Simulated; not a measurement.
# Zr3SiW: from a guess to a relaxed structure, part 3 of 3

The task: take a trial cell of Zr3SiW to zero force and stress.

DFT PBE, scalar-relativistic, plane waves, PAW.

**5. Full relaxation**

The end of the coarse run is made exact in the group found at a tolerance of 0.06 Å and reduced to its primitive cell.

Contents of input.yaml:

```yaml
crystal:
  lattice:
    - [5.0656178656, 0.0, 0.0]
    - [0.0, 5.0656178656, 0.0]
    - [0.0, 0.0, 4.8818490893]
  atoms:
    - { symbol: Zr, position: [0.0, 0.5, 0.5] }
    - { symbol: Zr, position: [0.5, 0.0, 0.5] }
    - { symbol: Zr, position: [0.5, 0.5, 0.0] }
    - { symbol: Si, position: [0.0, 0.0, 0.0] }
    - { symbol: W, position: [0.5, 0.5, 0.5] }
basis:
  ecutwfc: 420
kpoints:
  mp_grid: { grid: [8, 8, 8] }
hamiltonian:
  xc: pbe
scf:
  occupations: { method: gaussian, width: 0.1 }
output:
  forces: true
  stress: true
  eigenvalues: true
  write_density: true
  write_potential: true
  elf: true
  volumetric_format: npy
relax:
  adjacent_minimum: "off"
  f_tol: 0.01
  max_steps: 80
  cell: { stress_tol: 0.05 }
```

Run with:

```
$ dft run input.yaml --threads 1 --pin off --max-ram 2560MiB --backend cpu --events-out ev --progress --plain --runs-dir out
```

Output:

```text
Warning: RAYON_NUM_THREADS=1 ignored (pool sized by the plan → 1); use --threads N
[... 10 set-up lines as earlier in the session ...]
Crystal: 5 atoms, lattice volume = 125.271 Å³
Basis set: ecut = 420 eV, 2445 PW (Γ), exchange–correlation on 72×72×72 points (8 copies of the dense FFT grid, shifted against one another)
Bands: 33, of which v1, the nominal top of the filled ones, is band 27 counted from 1 (26 counted from 0)
[... 1 set-up line as earlier in the session ...]
Space group: P4/mmm (ITA 123), of the structure as read, at distance tolerance 5.0e-5 Å
k-points: 75 of 512
[... 10 set-up lines as earlier in the session ...]
SCF iter   1: F=—  HF=-23567.424355 eV  |F-HF|=—  |Δ(HF+E_count)|=         —  Δρ=7.83e-3  dr2=2.25e-1  ethr=1.77e-3  ⟨swp⟩=5.1  Hψ=10189  notcnv=0
preconditioner: auto → Kerker (q_TF=auto, 2.371 Å⁻¹)  [metal: Δε(μ)=0.005 eV  Ē_g=3.623 eV  σ=0.100 eV  W_gap=0.03  n_scr=26 (ndim 8)  ℏωp=15.6 eV  f_vac=0.000  D(μ)=9.87/eV (n_scr^D=104)]
SCF iter   2: F=—  HF=-23567.392118 eV  |F-HF|=—  |Δ(HF+E_count)|=   3.22e-2  Δρ=3.69e-3  dr2=3.78e-2  ethr=4.17e-4  ⟨swp⟩=1.1  Hψ=3084  notcnv=0  defer=3
SCF iter   3: F=—  HF=-23567.386674 eV  |F-HF|=—  |Δ(HF+E_count)|=   5.44e-3  Δρ=1.34e-3  dr2=5.05e-3  ethr=6.99e-5  ⟨swp⟩=2.0  Hψ=3185  notcnv=0  defer=4
SCF iter   4: F=—  HF=-23567.386124 eV  |F-HF|=—  |Δ(HF+E_count)|=   5.50e-4  Δρ=5.45e-4  dr2=2.67e-4  ethr=9.35e-6  ⟨swp⟩=2.0  Hψ=3080  notcnv=0  defer=4
SCF iter   5: F=—  HF=-23567.386146 eV  |F-HF|=—  |Δ(HF+E_count)|=   2.21e-5  Δρ=1.16e-4  dr2=2.24e-5  ethr=4.94e-7  ⟨swp⟩=2.3  Hψ=4423  notcnv=0  defer=4
SCF iter   6: F=—  HF=-23567.386144 eV  |F-HF|=—  |Δ(HF+E_count)|=   1.90e-6  Δρ=4.92e-5  dr2=8.14e-6  ethr=4.15e-8  ⟨swp⟩=2.0  Hψ=3774  notcnv=0  defer=26
SCF iter   7: F=—  HF=-23567.386143 eV  |F-HF|=—  |Δ(HF+E_count)|=   5.71e-7  Δρ=1.89e-5  dr2=9.95e-7  ethr=1.51e-8  ⟨swp⟩=2.0  Hψ=3091  notcnv=0  defer=26
SCF iter   8: F=-23567.386143 eV  HF=-23567.386143 eV  |F-HF|=6.48e-10  |Δ(HF+E_count)|=   7.98e-8  Δρ=4.66e-6  dr2=3.39e-8  ethr=1.85e-10  ⟨swp⟩=9.4  Hψ=17187  notcnv=0
SCF 1 converged in 8 iterations: F = -23567.386143 eV  dr2 = 3.39e-8
relax step   1: F+E_penalty+E_count = -23567.38614319 eV  Δ(F+E_penalty+E_count) = +0.000e0 eV  max|allowed force component| = 1.893e-29 eV/Å  Δτ_max = 0.0000 Å  P = +1.081 GPa  Ω = 125.271 Å³  (8 SCF iters, dr2 threshold 1.00e-7 eV, accepted)
Crystal: 5 atoms, lattice volume = 127.284 Å³
Basis set: ecut = 420 eV, 2517 PW (Γ), exchange–correlation on 72×72×72 points (8 copies of the dense FFT grid, shifted against one another)
[... 2 set-up lines as earlier in the session ...]
iter 1 solved again at ethr=9.76e-5 eV; its pass at ethr=3.10e-3 eV (dr2=5.27e-2 eV) is discarded
SCF iter   1: F=—  HF=-23567.425225 eV  |F-HF|=—  |Δ(HF+E_count)|=         —  Δρ=3.56e-3  dr2=5.27e-2  ethr=9.76e-5  ⟨swp⟩=1.1  Hψ=14452  notcnv=0
preconditioner: auto → Kerker (q_TF=auto, 2.365 Å⁻¹)  [metal: Δε(μ)=0.001 eV  Ē_g=3.582 eV  σ=0.100 eV  W_gap=0.00  n_scr=26 (ndim 8)  ℏωp=15.4 eV  f_vac=0.000  D(μ)=10.14/eV (n_scr^D=122)]
SCF iter   2: F=—  HF=-23567.418543 eV  |F-HF|=—  |Δ(HF+E_count)|=   6.68e-3  Δρ=1.25e-3  dr2=2.48e-3  ethr=9.75e-5  ⟨swp⟩=2.0  Hψ=3074  notcnv=0
SCF iter   3: F=—  HF=-23567.418105 eV  |F-HF|=—  |Δ(HF+E_count)|=   4.39e-4  Δρ=6.38e-4  dr2=7.26e-4  ethr=4.60e-6  ⟨swp⟩=2.0  Hψ=3122  notcnv=0
SCF iter   4: F=—  HF=-23567.417990 eV  |F-HF|=—  |Δ(HF+E_count)|=   1.15e-4  Δρ=2.31e-4  dr2=1.03e-4  ethr=1.34e-6  ⟨swp⟩=2.0  Hψ=3128  notcnv=0
SCF iter   5: F=—  HF=-23567.417974 eV  |F-HF|=—  |Δ(HF+E_count)|=   1.60e-5  Δρ=7.66e-5  dr2=9.13e-6  ethr=1.90e-7  ⟨swp⟩=2.0  Hψ=3174  notcnv=0
SCF iter   6: F=—  HF=-23567.417975 eV  |F-HF|=—  |Δ(HF+E_count)|=   4.24e-7  Δρ=1.73e-5  dr2=5.50e-7  ethr=1.69e-8  ⟨swp⟩=2.0  Hψ=3272  notcnv=0
SCF iter   7: F=-23567.417975 eV  HF=-23567.417975 eV  |F-HF|=8.25e-9  |Δ(HF+E_count)|=   2.32e-8  Δρ=2.92e-6  dr2=1.85e-8  ethr=9.26e-10  ⟨swp⟩=9.7  Hψ=16832  notcnv=0
SCF 2 converged in 7 iterations: F = -23567.417975 eV  dr2 = 1.85e-8
relax step   2: F+E_penalty+E_count = -23567.41797466 eV  Δ(F+E_penalty+E_count) = -3.183e-2 eV  max|allowed force component| = 1.885e-29 eV/Å  Δτ_max = 0.0000 Å  P = -0.380 GPa  Ω = 127.284 Å³  energy of the carried Pulay correction = -3.728e-4 eV  (7 SCF iters, dr2 threshold 5.00e-7 eV, accepted)
Crystal: 5 atoms, lattice volume = 126.526 Å³
iter 1 solved again at ethr=1.26e-5 eV; its pass at ethr=3.10e-3 eV (dr2=6.83e-3 eV) is discarded
SCF iter   1: F=—  HF=-23567.423051 eV  |F-HF|=—  |Δ(HF+E_count)|=         —  Δρ=1.33e-3  dr2=6.86e-3  ethr=1.26e-5  ⟨swp⟩=1.0  Hψ=12679  notcnv=0
preconditioner: auto → Kerker (q_TF=auto, 2.367 Å⁻¹)  [metal: Δε(μ)=0.002 eV  Ē_g=3.605 eV  σ=0.100 eV  W_gap=0.01  n_scr=26 (ndim 8)  ℏωp=15.5 eV  f_vac=0.000  D(μ)=10.22/eV (n_scr^D=122)]
SCF iter   2: F=—  HF=-23567.422203 eV  |F-HF|=—  |Δ(HF+E_count)|=   8.48e-4  Δρ=4.74e-4  dr2=2.87e-4  ethr=1.26e-5  ⟨swp⟩=2.0  Hψ=3021  notcnv=0
SCF iter   3: F=—  HF=-23567.422153 eV  |F-HF|=—  |Δ(HF+E_count)|=   4.96e-5  Δρ=2.46e-4  dr2=8.44e-5  ethr=5.32e-7  ⟨swp⟩=2.0  Hψ=2949  notcnv=0
SCF iter   4: F=—  HF=-23567.422144 eV  |F-HF|=—  |Δ(HF+E_count)|=   9.51e-6  Δρ=7.88e-5  dr2=1.27e-5  ethr=1.56e-7  ⟨swp⟩=2.0  Hψ=3141  notcnv=0
SCF iter   5: F=—  HF=-23567.422143 eV  |F-HF|=—  |Δ(HF+E_count)|=   1.22e-6  Δρ=2.70e-5  dr2=1.16e-6  ethr=2.35e-8  ⟨swp⟩=2.0  Hψ=3158  notcnv=0
SCF iter   6: F=-23567.422143 eV  HF=-23567.422143 eV  |F-HF|=1.02e-8  |Δ(HF+E_count)|=   1.16e-7  Δρ=6.67e-6  dr2=7.45e-8  ethr=9.26e-10  ⟨swp⟩=9.5  Hψ=17069  notcnv=0
SCF 3 converged in 6 iterations: F = -23567.422143 eV  dr2 = 7.45e-8
relax step   3: F+E_penalty+E_count = -23567.42214284 eV  Δ(F+E_penalty+E_count) = -4.168e-3 eV  max|allowed force component| = 1.073e-28 eV/Å  Δτ_max = 0.0000 Å  P = +0.096 GPa  Ω = 126.526 Å³  energy of the carried Pulay correction = -2.597e-4 eV  (6 SCF iters, dr2 threshold 5.00e-7 eV, accepted)
Crystal: 5 atoms, lattice volume = 126.671 Å³
iter 1 solved again at ethr=7.08e-7 eV; its pass at ethr=3.10e-3 eV (dr2=3.82e-4 eV) is discarded
SCF iter   1: F=—  HF=-23567.422370 eV  |F-HF|=—  |Δ(HF+E_count)|=         —  Δρ=3.43e-4  dr2=4.47e-4  ethr=7.08e-7  ⟨swp⟩=2.0  Hψ=12011  notcnv=0
preconditioner: auto → Kerker (q_TF=auto, 2.367 Å⁻¹)  [metal: Δε(μ)=0.002 eV  Ē_g=3.601 eV  σ=0.100 eV  W_gap=0.01  n_scr=26 (ndim 8)  ℏωp=15.5 eV  f_vac=0.000  D(μ)=10.20/eV (n_scr^D=122)]
SCF iter   2: F=—  HF=-23567.422315 eV  |F-HF|=—  |Δ(HF+E_count)|=   5.48e-5  Δρ=1.20e-4  dr2=1.54e-5  ethr=7.08e-7  ⟨swp⟩=2.0  Hψ=3152  notcnv=0
SCF iter   3: F=—  HF=-23567.422305 eV  |F-HF|=—  |Δ(HF+E_count)|=   9.63e-6  Δρ=6.39e-5  dr2=4.83e-6  ethr=2.85e-8  ⟨swp⟩=2.1  Hψ=3419  notcnv=0
SCF iter   4: F=—  HF=-23567.422305 eV  |F-HF|=—  |Δ(HF+E_count)|=   4.27e-7  Δρ=1.81e-5  dr2=6.33e-7  ethr=8.95e-9  ⟨swp⟩=2.0  Hψ=3141  notcnv=0
SCF iter   5: F=-23567.422305 eV  HF=-23567.422305 eV  |F-HF|=2.57e-8  |Δ(HF+E_count)|=   5.93e-8  Δρ=6.36e-6  dr2=7.54e-8  ethr=2.60e-10  ⟨swp⟩=8.7  Hψ=16085  notcnv=0
SCF 4 converged in 5 iterations: F = -23567.422305 eV  dr2 = 7.54e-8
relax step   4: F+E_penalty+E_count = -23567.42230491 eV  Δ(F+E_penalty+E_count) = -1.621e-4 eV  max|allowed force component| = 2.356e-28 eV/Å  Δτ_max = 0.0000 Å  P = +0.003 GPa  Ω = 126.671 Å³  energy of the carried Pulay correction = -2.878e-4 eV  (5 SCF iters, dr2 threshold 1.41e-7 eV, accepted)
[... 1 set-up line as earlier in the session ...]
iter 1 solved again at ethr=3.07e-8 eV; its pass at ethr=3.10e-3 eV (dr2=1.66e-5 eV) is discarded
SCF iter   1: F=—  HF=-23567.422618 eV  |F-HF|=—  |Δ(HF+E_count)|=         —  Δρ=7.12e-5  dr2=4.23e-7  ethr=3.07e-8  ⟨swp⟩=3.4  Hψ=17739  notcnv=0
preconditioner: auto → Kerker (q_TF=auto, 2.367 Å⁻¹)  [metal: Δε(μ)=0.006 eV  Ē_g=3.600 eV  σ=0.100 eV  W_gap=0.03  n_scr=26 (ndim 8)  ℏωp=15.5 eV  f_vac=0.000  D(μ)=10.21/eV (n_scr^D=122)]
SCF iter   2: F=—  HF=-23567.422628 eV  |F-HF|=—  |Δ(HF+E_count)|=   1.02e-5  Δρ=3.65e-5  dr2=1.10e-7  ethr=7.83e-10  ⟨swp⟩=2.4  Hψ=3703  notcnv=0
SCF iter   3: F=—  HF=-23567.422634 eV  |F-HF|=—  |Δ(HF+E_count)|=   5.53e-6  Δρ=3.31e-6  dr2=1.89e-8  ethr=2.04e-10  ⟨swp⟩=2.2  Hψ=3853  notcnv=0
SCF iter   4: F=—  HF=-23567.422634 eV  |F-HF|=—  |Δ(HF+E_count)|=   1.38e-8  Δρ=1.01e-6  dr2=1.29e-9  ethr=3.50e-11  ⟨swp⟩=2.0  Hψ=3085  notcnv=0
SCF iter   5: F=—  HF=-23567.422634 eV  |F-HF|=—  |Δ(HF+E_count)|=  9.13e-10  Δρ=4.59e-7  dr2=4.45e-10  ethr=2.39e-12  ⟨swp⟩=2.0  Hψ=3294  notcnv=0
SCF iter   6: F=—  HF=-23567.422634 eV  |F-HF|=—  |Δ(HF+E_count)|=  8.73e-11  Δρ=1.49e-7  dr2=5.72e-11  ethr=1.00e-12  ⟨swp⟩=2.0  Hψ=3151  notcnv=0
SCF iter   7: F=-23567.422634 eV  HF=-23567.422634 eV  |F-HF|=3.64e-12  |Δ(HF+E_count)|=  7.28e-12  Δρ=5.59e-8  dr2=3.23e-12  ethr=1.00e-12  ⟨swp⟩=5.5  Hψ=10157  notcnv=0
SCF 5 converged in 7 iterations: F = -23567.422634 eV  dr2 = 3.23e-12
relax step   5: F+E_penalty+E_count = -23567.42263390 eV  Δ(F+E_penalty+E_count) = -3.290e-4 eV  max|allowed force component| = 3.118e-28 eV/Å  Δτ_max = 0.0000 Å  P = +0.003 GPa  Ω = 126.671 Å³  stress off target by 4.09e-3 GPa  SCF on the basis re-selected at this cell (its energy is not comparable with the rows above)  (7 SCF iters)
basis re-selected at this cell: Δ(F+E_penalty+E_count) = -3.290e-4 eV, ΔP = -0.000 GPa vs the last step (what re-selecting the basis moved, of the pressure what is left beyond the Pulay correction that the steps carried, after the strain that the cell walked since its last selection, with what the two solves' SCF thresholds leave and, on support functions, any second-order correction that the steps lacked; it is no measure of the basis error at this ecutwfc). This SCF's stress stands 4.09e-3 GPa from its target on what of the cell is left free (relax.cell.stress_tol is 5.00e-2 GPa) and its largest allowed force component is 3.12e-28 eV/Å (relax.f_tol is 1.00e-2 eV/Å): within both
SCF converged after 7 iterations
Free energy (F): -23567.422634 eV
Harris-Foulkes:  -23567.422634 eV  (|F-HF|=3.64e-12)
Internal energy: -23567.371597 eV  (E = F + TS)
E sigma→0 (E₀):  -23567.397116 eV
Entropy (-TS):   -0.051037 eV (-10.207 meV/atom)
Fermi energy:    10.949689 eV
--- Per-component energies (eV) ---
  E_band       = -613.812833
  E_kinetic    = 1487.274279
  E_local      = -4324.006694  (includes V_loc(G=0)·N_el)
  E_nonlocal   = 274.036275
  E_hartree    = 1585.977906
  E_xc         = -802.560028
  E_vxc        = -852.519251  (∫ρ·V_xc dr)
  E_paw        = -17939.147170  (= ΣΔE_a)
  E_vpaw       = -370.553268  (= ΣTr[D̂ρ^β])
  E_aug_tail   = 0.000021  (compensation charges beyond the density's cutoff)
  E_ewald      = -3848.946186
  E_smearing   = -0.051037  (= −TS)
  E_closure    = 0.000000  (closes the sum)
  Σ components = -23567.422634   (vs F -23567.422634, Δ=0.00e0)
--- Forces (eV/Å), atoms counted from 1 ---
  atom   1  Zr     0.00000000     0.00000000     0.00000000
  atom   2  Zr     0.00000000    -0.00000000     0.00000000
  atom   3  Zr    -0.00000000     0.00000000     0.00000000
  atom   4  Si    -0.00000000     0.00000000     0.00000000
  atom   5  W      0.00000000     0.00000000     0.00000000
  max |Σ_I F_I| component: 1.10e-27 eV/Å
--- Stress (GPa, compression-positive) ---
        0.004089      -0.000000       0.000000
       -0.000000       0.004089      -0.000000
        0.000000      -0.000000      -0.000436
  P = ⅓ Tr σ = 0.0026 GPa (0.026 kbar)
--- Band table (eV; the first three rows and the last of 75) ---
  k-point 0: bands = ["-61.7874", "-38.0966", "-38.0654", "-38.0652", "-26.4195", "-26.4195", "-26.4192", "-16.1871", "-16.1871", "-16.1870", "-16.1323", "-16.1323", "-16.1321", "-15.9029", "-15.9026", "-15.9026", "3.4778", "6.5766", "7.3311", "7.3314", "7.3314", "7.9979", "7.9980", "9.8913", "9.8914", "10.3864", "10.3867", "10.3867", "11.6229", "12.4318", "12.4322", "12.4322", "14.5239"]
  k-point 1: bands = ["-61.7874", "-38.0963", "-38.0678", "-38.0651", "-26.4193", "-26.4193", "-26.4018", "-16.1881", "-16.1849", "-16.1849", "-16.1341", "-16.1341", "-16.1326", "-15.9464", "-15.9043", "-15.9043", "3.5530", "6.6143", "7.3474", "7.4219", "7.4219", "8.0114", "8.1734", "9.4335", "9.9877", "10.3334", "10.3334", "10.6395", "11.9292", "12.3583", "12.5420", "12.5420", "14.0966"]
  k-point 2: bands = ["-61.7873", "-38.0951", "-38.0740", "-38.0651", "-26.4189", "-26.4189", "-26.3595", "-16.1920", "-16.1788", "-16.1788", "-16.1395", "-16.1395", "-16.1336", "-16.0497", "-15.9083", "-15.9083", "3.7532", "6.5688", "7.3877", "7.6584", "7.6584", "8.0423", "8.7722", "8.9104", "10.2651", "10.2745", "10.2745", "11.0174", "12.1863", "12.2024", "12.4048", "12.4048", "13.6679"]
  k-point 74: bands = ["-61.7870", "-38.0900", "-38.0897", "-38.0897", "-26.2969", "-26.2969", "-26.2967", "-16.3900", "-16.2658", "-16.2658", "-16.2657", "-16.1416", "-16.1415", "-16.0498", "-16.0498", "-16.0496", "4.3246", "8.8138", "8.8138", "8.8138", "8.9178", "8.9179", "8.9179", "10.3464", "11.3811", "11.3811", "11.3814", "11.3981", "11.3981", "11.3981", "11.8891", "11.8894", "12.1558"]
--- Relaxed structure (4 steps of the walk, 4 accepted, 1 SCFs on fresh bases) ---
  F+E_penalty+E_count = -23567.42263390 eV   max|allowed force component| = 3.118e-28 eV/Å   (the final SCF, on the basis selected at the relaxed cell)
  cell:  # Å, volume = 126.6707 Å³
    - [5.022084339909542, -2.4372487532007846e-35, 0.0]
    - [-2.4372487532007846e-35, 5.022084339909542, 0.0]
    - [0.0, 0.0, 5.022363931761588]
  atoms:
    - { symbol: Zr, position: [6.89106070931073e-36, 0.5, 0.5000000000000001] }
    - { symbol: Zr, position: [0.5, 1.3069253069382425e-36, 0.5000000000000001] }
    - { symbol: Zr, position: [0.5, 0.5, 0.0] }
    - { symbol: Si, position: [-9.742534106266895e-36, -1.0693025238585617e-36, 0.0] }
    - { symbol: W, position: [0.5, 0.5, 0.5000000000000001] }
```

Wall time 50 s (1 thread of Intel Xeon 6975P-C (Granite Rapids), shared host); peak memory 0.59 GiB.

The steps of the relaxation:

```
step  E - E(step 1) (eV/cell)  largest force component (eV/Å)  pressure (GPa)  volume (Å³)
   1                   0.0000                          0.0000            1.08       125.27
   2                  -0.0318                          0.0000           -0.38       127.28
   3                  -0.0360                          0.0000            0.10       126.53
   4                  -0.0362                          0.0000            0.00       126.67
   5                  -0.0365                          0.0000            0.00       126.67
```

Step 1 is the start. Step 5 repeats the geometry before it on a plane-wave basis chosen anew for that cell, so its energy need not be comparable with the rows above.

|  | before | after | change |
| --- | --- | --- | --- |
| a (Å) | 5.066 | 5.022 | -0.9 % |
| b (Å) | 5.066 | 5.022 | -0.9 % |
| c (Å) | 4.882 | 5.022 | +2.9 % |
| volume (Å³/atom) | 25.05 | 25.33 | +1.1 % |
| shortest distance (Å) | 2.441 | 2.511 | +2.9 % |
| space group (0.01 Å) | P4/mmm | Pm-3m | changed |

Density in a lattice plane of the grid's cell (edges 5.02 and 5.02 Å, at 0.500 of the third edge), which holds Zr and W.

Ten even steps from '0' (0.05 e/Å³) to '9' (5.16 e/Å³):
```
000000002477677420000000
000000001256665210000000
000000000123332100000000
000000000011111000000000
000000000000100000000000
000000000011111000000000
332100000123432100000123
764210001368886310001246
777421012599999521012477
567521113798789731112576
777421012599999521012477
764210001368886310001246
332100000123432100000123
000000000011111000000000
000000000000100000000000
000000000011111000000000
000000000123332100000000
000000001256665210000000
000000002477677420000000
000000002576567520000000
```
Columns run along the first of these edges and rows up along the second, over one cell in 24 and 20 even steps from the bottom left corner. Atoms in the plane (fractional): Zr at (0.00, 0.50), Zr at (0.50, 0.00), W at (0.50, 0.50).

ELF in the same plane.

Ten even steps from ' ' (0.00) to '@' (0.82):
```
------::......--##@@@@++--++@@@@##--......::----
::::::::::....::++%%@@@@%%@@@@%%++::....::::::::
::::::------::::::==**%%%%%%**==::::::------::::
......::--====--------==++==--------====--::....
........::==++++====----------====++++==::......
++==--::::--++++==----======----==++++--::::--==
@@@@##==----====----++######++----====----==##@@
@@@@@@##++------==**##%%%%%%##**==------++##@@@@
--++%%@@**==--==++%%##++--++##%%++==--==**@@%%++
  ::##@@##==--==**%%##..  ..##%%**==--==##@@##::
--++%%@@**==--==++%%##++--++##%%++==--==**@@%%++
@@@@@@##++------==**##%%%%%%##**==------++##@@@@
@@@@##==----====----++######++----====----==##@@
++==--::::--++++==----======----==++++--::::--==
........::==++++====----------====++++==::......
......::--====--------==++==--------====--::....
::::::------::::::==**%%%%%%**==::::::------::::
::::::::::....::++%%@@@@%%@@@@%%++::....::::::::
------::......--##@@@@++--++@@@@##--......::----
----::::......==%%@@%%::  ::%%@@%%==......::::--
```
Columns run along the first of these edges and rows up along the second, over one cell in 24 and 20 even steps from the bottom left corner. Atoms in the plane (fractional): Zr at (0.00, 0.50), Zr at (0.50, 0.00), W at (0.50, 0.50).

Both are smooth fields of the valence electrons: close to the nuclei they are not physical.

Outside the cores ELF peaks at 0.80 in the shell around Si, 1.0 Å from Si; 0.50 beside W, off the lines to its neighbours, 1.7 Å from W; 0.49 between the atoms, 1.7 Å from W.

**6. Changed: xc revpbe, n_extra_bands 8, ecutwfc left out**

Contents of input.yaml:

```yaml
crystal:
  lattice:
    - [5.0220843399, 0.0, 0.0]
    - [0.0, 5.0220843399, 0.0]
    - [0.0, 0.0, 5.0223639318]
  atoms:
    - { symbol: Zr, position: [0.0, 0.5, 0.5] }
    - { symbol: Zr, position: [0.5, 0.0, 0.5] }
    - { symbol: Zr, position: [0.5, 0.5, 0.0] }
    - { symbol: Si, position: [0.0, 0.0, 0.0] }
    - { symbol: W, position: [0.5, 0.5, 0.5] }
kpoints:
  mp_grid: { grid: [8, 8, 8] }
hamiltonian:
  xc: revpbe
scf:
  occupations: { method: gaussian, width: 0.1 }
  n_extra_bands: 8
output:
  forces: true
  eigenvalues: true
  stress: true
```

Run with:

```
$ dft run input.yaml --threads 1 --pin off --max-ram 2560MiB --backend cpu --events-out ev --progress --plain --runs-dir out
```

Output, shortened:

```text
Warning: RAYON_NUM_THREADS=1 ignored (pool sized by the plan → 1); use --threads N
scf.n_extra_bands = 8 over 27 filled bands (N_el = 54.0): the run solves 35 bands
[...]
[... 4 set-up lines as earlier in the session ...]
[...]
  atom   2  Zr     0.00000000    -0.00000000    -0.00000000
  atom   3  Zr    -0.00000000    -0.00000000    -0.00000000
  atom   4  Si    -0.00000000     0.00000000     0.00000000
  atom   5  W      0.00000000    -0.00000000    -0.00000000
[...]
--- Stress (GPa, compression-positive) ---
        1.226675      -0.000000       0.000000
       -0.000000       1.226675      -0.000000
        0.000000      -0.000000       1.222134
  P = ⅓ Tr σ = 1.2252 GPa (12.252 kbar)
--- Band table (eV; the first three rows and the last of 75) ---
[...]
```

Run time: 8.2 s. Hardware: 1 thread of Intel Xeon 6975P-C (Granite Rapids), shared host; peak memory 0.58 GiB.

| run | ending | energy change | pressure (GPa) | gap (eV) | force (eV/Å) | cycles | time |
| --- | --- | --- | --- | --- | --- | --- | --- |
| step 5 | converged | - | 0.0 | 0.00 | 0.00 | - | 50 s |
| variant | converged | not comparable | 1.2 | 0.00 | 0.00 | 7 | 8.2 s |

A change of functional puts the total energy on another scale; the pressure goes from 0.0 to 1.2 GPa. At this fixed cell a higher pressure means that this functional prefers a larger volume than the reference.

**7. What came out**

The summary covers parts 1 to 3. Changes of volume or cell count from the first structure of part 1.

```
                              quantity                                                                      value
symmetry at the end (tolerance 0.05 Å)                                                space group Pm-3m (No. 221)
                     conventional cell  a = 5.022 Å, b = 5.022 Å, c = 5.022 Å, α = 90.00°, β = 90.00°, γ = 90.00°
                                volume                                                              25.33 Å³/atom
              energy over the elements                                                              +0.95 eV/atom
                       gap on the mesh                                                               none (metal)
```

**Reading.** The symmetry goes from space group P4/mmm (No. 123) to space group Pm-3m (No. 221), and the volume per atom grows by 30.1 % from the first guess. With a positive formation energy it can't be a ground state. No finished test with a distortion of lower symmetry is shown, so the end may be a saddle point. The runs treat W without spin-orbit coupling. Other magnetic orders were not searched.
